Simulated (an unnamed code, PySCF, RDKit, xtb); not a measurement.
# Solving LiSnCS+, step by step, part 2 of 2

Given the formula LiSnCS+ (charge +1) and nothing else, which arrangement of the atoms is the most stable in the gas at 298.15 K, and what are its properties?

xtb, the unnamed code and PySCF; isolated molecules. Earlier steps stand in the parts before.

### Step 13. Frequencies after a tight-binding relaxation (GFN2-xTB)

start.xyz

```xyz
4
c453
C      0.114327     0.263309    -0.445790
Li     0.201023     2.209798    -0.956196
S      0.896311    -0.728649     0.612126
Sn    -0.880681    -1.760527    -0.788869
```

Launch:

```console
$ xtb start.xyz --gfn 2 --ohess tight --chrg 1
```

Log, shortened:

```text
* xtb version 6.7.1
[...]
          :  # basis functions                  28          :
[...]
          :  # electrons                        14          :
[...]
          :  Hamiltonian                  GFN2-xTB          :
[...]
          :  net charge                          1          :
          :  unpaired electrons                  0          :
[...]
   *** convergence criteria satisfied after 20 iterations ***
[...]
   *** GEOMETRY OPTIMIZATION CONVERGED AFTER 10 ITERATIONS ***
[...]
   *** convergence criteria satisfied after 3 iterations ***
[...]
         ::                     SUMMARY                     ::
         :::::::::::::::::::::::::::::::::::::::::::::::::::::
         :: total energy              -7.321298512703 Eh    ::
         :: gradient norm              0.000058967832 Eh/a0 ::
         :: HOMO-LUMO gap              0.919681918397 eV    ::
         ::.................................................::
         :: SCC energy                -7.349347110564 Eh    ::
         :: -> isotropic ES            0.101629542743 Eh    ::
         :: -> anisotropic ES         -0.007519546815 Eh    ::
         :: -> anisotropic XC          0.000534420781 Eh    ::
         :: -> dispersion             -0.002940339581 Eh    ::
         :: repulsion energy           0.028048597861 Eh    ::
         :: add. restraining           0.000000000000 Eh    ::
         :: total charge               1.000000000000 e     ::
         :::::::::::::::::::::::::::::::::::::::::::::::::::::
[...]
         7        2.0000           -0.5139581             -13.9855 (HOMO)
         8                         -0.4801603             -13.0658 (LUMO)
[...]
     #   Z          covCN         q      C6AA      α(0)
Molecule has the following symmetry elements: (sigma)
It seems to be the Cs point group
     1   6          2.598    -0.229    34.146     9.556
     2   3          0.970     0.708    31.480    17.130
     3  16          2.061     0.118   136.335    19.652
     4  50          1.740     0.403   444.189    45.297
[...]
          | TOTAL ENERGY               -7.321298512693 Eh   |
          | TOTAL ENTHALPY             -7.309736329458 Eh   |
          | TOTAL FREE ENERGY          -7.346435788458 Eh   |
          | GRADIENT NORM               0.000058952355 Eh/α |
[...]
```

### Step 14. Electronic excitations (TD-B3LYP/def2-SVPD)

An in-house driver calls PySCF's response routines at TD-B3LYP/def2-SVPD; it has no typed input.

Log:

```text
coarse grid: 24608 points
cycle   1  E = -654.4356739451  dE = -1.901e+01  |g| = 3.201e+00  |ddm| = 9.028e+00
cycle   2  E = -593.2718603458  dE =  6.116e+01  |g| = 8.491e+00  |ddm| = 1.571e+01
cycle   3  E = -657.5750264588  dE = -6.430e+01  |g| = 1.022e+00  |ddm| = 1.403e+01
cycle   4  E = -656.8254381623  dE =  7.496e-01  |g| = 1.487e+00  |ddm| = 3.063e+00
cycle   5  E = -657.7667126316  dE = -9.413e-01  |g| = 3.306e-01  |ddm| = 1.790e+00
cycle   6  E = -657.7608971989  dE =  5.815e-03  |g| = 4.063e-01  |ddm| = 7.277e-01
cycle   7  E = -657.8091543747  dE = -4.826e-02  |g| = 3.928e-02  |ddm| = 4.185e-01
cycle   8  E = -657.8096793030  dE = -5.249e-04  |g| = 1.764e-02  |ddm| = 1.146e-01
cycle   9  E = -657.8097937470  dE = -1.144e-04  |g| = 3.561e-03  |ddm| = 3.266e-02
cycle  10  E = -657.8097994014  dE = -5.654e-06  |g| = 6.994e-04  |ddm| = 5.191e-03
final grid: 47848 points
cycle  11  E = -657.8098189818  dE =  4.299e-07  |g| = 1.244e-03  |ddm| = 3.618e-03
cycle  12  E = -657.8098169683  dE =  2.014e-06  |g| = 2.521e-03  |ddm| = 6.364e-03
cycle  13  E = -657.8098196365  dE = -2.668e-06  |g| = 7.347e-05  |ddm| = 4.191e-03
cycle  14  E = -657.8098196379  dE = -1.446e-09  |g| = 3.380e-05  |ddm| = 1.232e-04
cycle  15  E = -657.8098196383  dE = -3.436e-10  |g| = 7.988e-06  |ddm| = 4.057e-05
converged SCF energy = -657.8098196383

Static polarisability (au): isotropic 69.280, principal 46.905 65.674 95.261

Singlet excitations
state   eV       nm        f      main configurations
  1   1.4182    874.2   0.00034   H->L 0.94
  2   2.0697    599.0   0.00007   H->L+1 0.94
  3   3.8991    318.0   0.03142   H->L+2 0.79, H->L+4 0.08
  4   4.0287    307.8   0.00407   H-1->L 0.89, H-1->L+1 0.10
  5   4.2372    292.6   0.05675   H->L+3 0.91
  6   4.7432    261.4   0.01277   H-1->L+1 0.73, H-2->L 0.19
  7   4.9533    250.3   0.02050   H-2->L 0.72, H-1->L+1 0.14, H-2->L+1 0.09
  8   5.0363    246.2   0.05125   H->L+4 0.80, H-3->L+1 0.10

Triplet excitations (Tamm-Dancoff, eV): 0.9574 1.6439 2.8296
```

The roots found:

```tsv
excited state	energy (eV)	strength
1	1.418	0.0003
2	2.070	0.0001
3	3.899	0.0314
4	4.029	0.0041
5	4.237	0.0568
6	4.743	0.0128
7	4.953	0.0205
8	5.036	0.0512
```

### Step 15. One electron fewer at the same geometry (PBE0/def2-TZVPD)

input.yaml

```yaml
crystal:
  periodic: [false, false, false]
  atoms:
    - {symbol: C, position_ang: [0.114327, 0.263309, -0.445790]}
    - {symbol: Li, position_ang: [0.201023, 2.209798, -0.956196]}
    - {symbol: S, position_ang: [0.896311, -0.728649, 0.612126]}
    - {symbol: Sn, position_ang: [-0.880681, -1.760527, -0.788869]}
basis:
  gaussian:
    orbitals: def2-TZVPD
total_charge: 2
magnetization:
  spin_polarized: true
  initial_magnetization: 1
hamiltonian:
  xc: pbe0
```

Launch:

```console
$ dft run input.yaml --threads 2 --pin off --max-ram 4350MiB --events-out events.jsonl --progress --plain --runs-dir runs
```

Log:

```text
Warning: RAYON_NUM_THREADS=2 ignored (pool sized by the plan → 2); use --threads N
Functional definition: PBE0
  name "PBE0"
  parameter a = 0.25
  parameter kappa = 0.804
  parameter beta = 0.06672455060314922
  exchange = (1 - a)*pbe_x(kappa = kappa, mu = beta*pi^2/3) + a*exact_x
  correlation = pbe_c(beta = beta)
1142 factors; their error is unknown
mean field evaluation 1: about -17830.8897 eV, gradient 8.8e1 eV
mean field evaluation 2: about -17580.5568 eV, gradient 1.8e2 eV
mean field evaluation 4: about -17871.2830 eV, gradient 4.9e1 eV
mean field evaluation 8: about -17884.7719 eV, gradient 3.0e-1 eV
mean field evaluation 16: about -17884.8837 eV, gradient 4.8e-3 eV
mean field -17884.88373899 eV, -657.2573545982 hartree, gradient 8.0e-5 eV, S^2 0.757030; 0 other end points of the search recorded, 0 dependent functions left out
reference -17884.88377009 eV, -657.2573557411 hartree; 23, 22 occupied and 133, 134 virtual orbitals, 1142 factors
Total energy: -17884.88377009 eV, -657.2573557411 hartree
```

Run time: 6 s. Hardware: 2 threads of Arm Neoverse V2, shared host.

Difference from the parent: 12.14 eV.

### Step 16. One electron more at the same geometry (PBE0/def2-TZVPD)

Changes to input.yaml since step 15:

```diff
@@ -10,3 +10,3 @@
     orbitals: def2-TZVPD
-total_charge: 2
+total_charge: 0
 magnetization:
@@ -15,2 +15,4 @@
 hamiltonian:
-  xc: pbe0
+  xc: {name: PBE0}
+scf:
+  lower_state_search: off
```

Launch:

```console
$ dft run input.yaml --threads 2 --pin off --max-ram 4350MiB --events-out events.jsonl --progress --plain --runs-dir runs
```

Log, shortened:

```text
Warning: RAYON_NUM_THREADS=2 ignored (pool sized by the plan → 2); use --threads N
Functional definition: PBE0
  name "PBE0"
[...]
1142 factors; their error is unknown
[...]
mean field -17902.31156322 eV, -657.8978153258 hartree, gradient 5.4e-6 eV, S^2 0.755006; 0 other end points of the search recorded, 0 dependent functions left out
reference -17902.31161320 eV, -657.8978171625 hartree; 24, 23 occupied and 132, 133 virtual orbitals, 1142 factors
Total energy: -17902.31161320 eV, -657.8978171625 hartree
Checks for a lower state left out: stability, starts, cluster_reference, orbital_swaps, neighbouring_geometries, increment
```

Wall time 4.5 s (2 threads of Arm Neoverse V2, shared host).

Parent less the species with the added electron: 5.29 eV.

### Step 17. The triplet at the same geometry (PBE0/def2-TZVPD)

input.yaml

```yaml
basis:
  gaussian: {orbitals: def2-TZVPD}
crystal:
  periodic: [false, false, false]
  atoms:
    - {symbol: C, position_ang: [0.114327, 0.263309, -0.445790]}
    - {symbol: Li, position_ang: [0.201023, 2.209798, -0.956196]}
    - {symbol: S, position_ang: [0.896311, -0.728649, 0.612126]}
    - {symbol: Sn, position_ang: [-0.880681, -1.760527, -0.788869]}
total_charge: 1
magnetization: {spin_polarized: true, initial_magnetization: 2}
hamiltonian: {xc: {name: PBE0}}
```

Launch:

```console
$ dft run input.yaml --threads 2 --pin off --max-ram 4350MiB --events-out events.jsonl --progress --plain --runs-dir runs
```

Log:

```text
Warning: RAYON_NUM_THREADS=2 ignored (pool sized by the plan → 2); use --threads N
Functional definition: PBE0
  name "PBE0"
  parameter a = 0.25
  parameter kappa = 0.804
  parameter beta = 0.06672455060314922
  exchange = (1 - a)*pbe_x(kappa = kappa, mu = beta*pi^2/3) + a*exact_x
  correlation = pbe_c(beta = beta)
1142 factors; their error is unknown
mean field evaluation 1: about -17874.5710 eV, gradient 6.4e1 eV
mean field evaluation 2: about -17756.0361 eV, gradient 1.2e2 eV
mean field evaluation 4: about -17894.3670 eV, gradient 1.7e1 eV
mean field evaluation 8: about -17895.9726 eV, gradient 5.5e-1 eV
mean field evaluation 16: about -17896.0857 eV, gradient 5.1e-3 eV
mean field evaluation 32: about -17896.0685 eV, gradient 6.4e-1 eV
mean field -17896.08568811 eV, -657.6690186356 hartree, gradient 2.3e-5 eV, S^2 2.011750; 2 other end points of the search recorded, 0 dependent functions left out
reference -17896.08573644 eV, -657.6690204115 hartree; 24, 22 occupied and 132, 134 virtual orbitals, 1142 factors
Total energy: -17896.08573644 eV, -657.6690204115 hartree
```

Wall time 7.8 s (2 threads of Arm Neoverse V2, shared host).

It lies 0.94 eV above the singlet.

### Step 18. Stability of the closed-shell solution (PBE0/def2-SVP)

job.py

```python
from pyscf import gto, dft

mol = gto.Mole()
mol.atom = 'C 0.114327 0.263309 -0.445790; Li 0.201023 2.209798 -0.956196; S 0.896311 -0.728649 0.612126; Sn -0.880681 -1.760527 -0.788869'
mol.ecp = {'Sn': 'def2-svp'}
mol.basis = 'def2-svp'
mol.charge = 1
mol.spin = 0
mol.verbose = 3
mol.max_memory = 3100
mol.build()

mf = dft.RKS(mol, xc='pbe0')
mf = mf.density_fit(auxbasis='def2-universal-jkfit')
mf.grids.level = 3
mf.max_cycle = 100
mf.kernel()
if not mf.converged:
    mf = mf.newton().run(mf.mo_coeff, mf.mo_occ)

etot = mf.e_tot
print('E = %.10f Eh' % etot)
mo_i, mo_e, stable_i, stable_e = mf.stability(internal=True, external=True, return_status=True)
print('stable: internal', stable_i, 'external', stable_e)
```

Launch:

```console
$ OMP_NUM_THREADS=2 python job.py
```

Log:

```text
converged SCF energy = -657.508270460549
E = -657.5082704605 Eh
<class 'pyscf.df.df_jk.DFRKS'> wavefunction is stable in the internal stability analysis
<class 'pyscf.df.df_jk.DFRKS'> wavefunction is stable in the real -> complex stability analysis
<class 'pyscf.df.df_jk.DFRKS'> wavefunction is stable in the RHF/RKS -> UHF/UKS stability analysis
stable: internal True external True
```

### Step 19. What came out

This closing draws on all 2 parts.

| quantity | value |
| --- | --- |
| lowest structure found | [Li][C]1[S][Sn]1 ‡, singlet, Cs |
| next finalist | [Sn][C]1[Li][S]1 ‡, singlet, 8.6 kcal/mol higher in G |
| share at equilibrium, among the finalists | 100.0 % |
| funnel | 26 starts, 7 minima at GFN2-xTB, 7 screening runs, 5 relaxed, 3 ranked |
| harmonic wavenumbers, lowest and highest (B3LYP-D4/def2-TZVP) | 120 and 1005 cm⁻¹ |
| rotational constants, same geometry | 0.243, 0.07708, 0.05852 cm⁻¹ |
| HOMO energy (PBE0/def2-TZVPD) | -10.13 eV |
| LUMO energy (PBE0/def2-TZVPD) | -7.11 eV |
| HOMO–LUMO gap (PBE0/def2-TZVPD) | 3.02 eV |
| lowest excitation (TD-B3LYP/def2-SVPD) | 1.42 eV (f = 0.000) |
| strongest of the states computed, same level | 4.24 eV (f = 0.057) |
| lowest triplet excitation, same level, Tamm-Dancoff | 0.96 eV |
| vertical ionisation energy | 12.14 eV |
| vertical recombination energy (electron added) | 5.29 eV |
| vertical triplet less singlet | +0.94 eV |

In words: The search ends on `[Li][C]1[S][Sn]1` ‡. Among the finalists first place is clear (8.6 kcal/mol); structures outside the list aren't covered. B3LYP-D4/def2-TZVP and MP2/def2-TZVPP already put its bonding pattern lowest among the structures in one piece; r2SCAN-D4/def2-SVP and HF/def2-TZVPP favour the triplet [Sn][C]1[Li][S]1 ‡. A large T1 diagnostic among the finalists warns that one reference determinant may not suffice. It concerns: the winner. Spin-orbit coupling, which matters for elements this heavy, is left out. The search is not exhaustive (a finite list of starts, one conformer a finalist), so a lower isomer can't be ruled out. Bonds to the alkali or alkaline-earth atom are largely ionic, and its place along soft bends is ill-defined.

‡ marks the bonded skeleton alone, with all bonds drawn single: no Lewis structure was assigned that passes a check against the bond lengths.
